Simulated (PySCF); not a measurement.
# C2H3DyN (Dy(MeCN)3+): the cost of one run

Method: PBE0, Dy lcecp-1-SVP with ECP55, N def2-SVP, C def2-SVP, H def2-SVP; scalar-relativistic core potentials, no spin–orbit coupling; program: PySCF 2.14.0.

1 further run of the same task is left out (for a known fault of the program).

## 1. Starting geometry

7 atoms, charge 3, spin multiplicity 1.

Bond lengths: Dy1–N2 2.507 Å, N2–C3 1.160 Å, C3–C4 1.460 Å, C4–H5 1.090 Å, C4–H6 1.090 Å, C4–H7 1.090 Å. Angles: Dy1–N2–C3 180.0°, N2–C3–C4 180.0°, C3–C4–H5 109.5°, C3–C4–H6 109.5°, C3–C4–H7 109.5°, H5–C4–H6 109.5°, H5–C4–H7 109.5°, H6–C4–H7 109.5°.

As a file:

```
Dy    0.0000    0.0000    0.0000
N     0.0000    0.0000    2.5075
C     0.0000    0.0000    3.6675
C     0.0000    0.0000    5.1275
H    -1.0277    0.0000    5.4908
H     0.5138   -0.8900    5.4908
H     0.5138    0.8900    5.4908
```

Formal oxidation states: Dy +3. Each metal's 9 4f electrons lie in its core potential, so multiplicities, spins and levels count the valence alone.

## 2. SCF at the start, singlet

The input, run.py (the lines that set the calculation):

```python
mol = gto.M(atom='''
Dy     0.00000     0.00000     0.00000
N      0.00000     0.00000     2.50750
C      0.00000     0.00000     3.66750
C      0.00000     0.00000     5.12750
H     -1.02770     0.00000     5.49080
H      0.51380    -0.89000     5.49080
H      0.51380     0.89000     5.49080''',
    basis={'Dy': 'lcecp-1-SVP', 'N': 'def2-SVP', 'C': 'def2-SVP', 'H': 'def2-SVP'},
    ecp={'Dy': 'lcecp-1-SVP'},
    charge=3, spin=0)
mf = dft.RKS(mol, xc='PBE0')
mf.grids.atom_grid = (50, 194)  # f atoms: unpruned, at least (60, 302)
mf = mf.density_fit()  # fitting sets: Dy AutoAux, N def2-universal-JKFIT, C def2-universal-JKFIT, H def2-universal-JKFIT
mf.conv_tol = 1e-08; mf.max_cycle = 55
mf.kernel(dm0)  # dm0: free metal ions and neutral atoms
```

Command:

```bash
$ OMP_NUM_THREADS=2 python run.py
```

**Question.** How long does this run take on 2 threads of Arm Neoverse V1, shared host, and how much memory does it need?

About 2.5 s, with a peak of 0.51 GiB.
